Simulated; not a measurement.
# YS4: one candidate of a structure search

Where does this trial cell of YS4 go when cell and atoms are let free?

Program: an electronic-structure code. Level of theory: DFT PBE, scalar-relativistic, plane waves, PAW. These are calculated values, not measurements.

## (1) Starting point

It takes space group P2 (No. 3, monoclinic). The conventional cell has a = 5.877 Å, b = 3.393 Å, c = 6.064 Å, α = 90.00°, β = 108.85°, γ = 90.00°. Y (site symmetry 2) is surrounded by 4 S at 3.05 to 3.12 Å and 2 Y at 3.39 Å. S (site symmetry 1) is surrounded by 3 S at 1.96 Å.

As a file:

```cif
data_structure
_symmetry_space_group_name_H-M 'P2'
_symmetry_Int_Tables_number 3
_cell_length_a 5.8772
_cell_length_b 3.3932
_cell_length_c 6.0642
_cell_angle_alpha 90.000
_cell_angle_beta 108.848
_cell_angle_gamma 90.000
_cell_volume 114.45
loop_
_atom_site_label
_atom_site_type_symbol
_atom_site_symmetry_multiplicity
_atom_site_Wyckoff_symbol
_atom_site_fract_x
_atom_site_fract_y
_atom_site_fract_z
_atom_site_occupancy
Y1 Y 1 c 0.50000 0.83333 0.00000 1
S1 S 2 e 0.83548 0.00000 0.50645 1
S2 S 2 e 0.33548 0.50000 0.50645 1
```

A structure generator made this guess: Y between sheets of the C type, stage 1 (P2, No. 3). Its size is a rough estimate.

## (2) Probe: one point on a coarse mesh

Input file input.yaml:

```yaml
crystal:
  lattice:
    - [5.87724789, 0.0, 0.0]
    - [0.0, 3.39323112, 0.0]
    - [-1.95908263, 0.0, 5.73902523]
  atoms:
    - { symbol: "Y", position: [0.5, 0.83333333, 0.0] }
    - { symbol: S, position: [0.83548198, 0.0, 0.50644593] }
    - { symbol: S, position: [0.33548198, 0.5, 0.50644593] }
    - { symbol: S, position: [0.66451802, 0.5, 0.49355407] }
    - { symbol: S, position: [0.16451802, 0.0, 0.49355407] }
basis:
  ecutwfc: 420
kpoints:
  mp_grid: { grid: [4, 6, 4] }
hamiltonian:
  xc: pbe
scf:
  occupations: { method: gaussian, width: 0.1 }
  lower_state_search: "off"
output:
  forces: true
  stress: true
  eigenvalues: true
```

Command:

```console
dft run input.yaml --threads 1 --pin off --max-ram 2560MiB --backend cpu --events-out ev --progress --plain --runs-dir out
```

The program printed, cut to the lines that bear on the results:

```text
[...]
SCF converged after 9 iterations
Free energy (F): -7448.764349 eV
[...]
E sigma→0 (E₀):  -7448.756579 eV
Entropy (-TS):   -0.015539 eV (-3.108 meV/atom)
Fermi energy:    8.290586 eV
[...]
--- Forces (eV/Å), atoms counted from 1 ---
  atom   1  Y      0.00000000    -0.02404126     0.00000000
  atom   2  S     -0.37872566     0.07277859    -0.05893427
  atom   3  S     -0.52825997    -0.06075296     1.35590354
  atom   4  S      0.52825997    -0.06075296    -1.35590354
  atom   5  S      0.37872566     0.07277859     0.05893427
[...]
--- Stress (GPa, compression-positive) ---
       44.433243       0.000000      -0.969797
        0.000000      46.741343       0.000000
       -0.969797       0.000000      -9.815795
  P = ⅓ Tr σ = 27.1196 GPa (271.196 kbar)
--- Band table (eV; the first three rows and the last of 40) ---
  k-point 0: bands = ["-35.7777", "-15.8430", "-15.8316", "-15.3298", "-12.3080", "-9.7059", "-7.3813", "-1.3833", "-0.0360", "0.0001", "0.0429", "2.0670", "2.3985", "4.1460", "4.5553", "5.9096", "6.9628", "7.0123", "8.1703", "9.1619", "10.1598", "10.5777", "10.6365"]
[...]
```

Wall time 18 s (1 thread of Arm Neoverse N1, shared host); peak memory 0.35 GiB.

Read-out: pressure 27.1 GPa, largest force 1.46 eV/Å, gap on this mesh none (metal). A cheap, loose relaxation comes first.

(Part 1 of 3 ends here.)
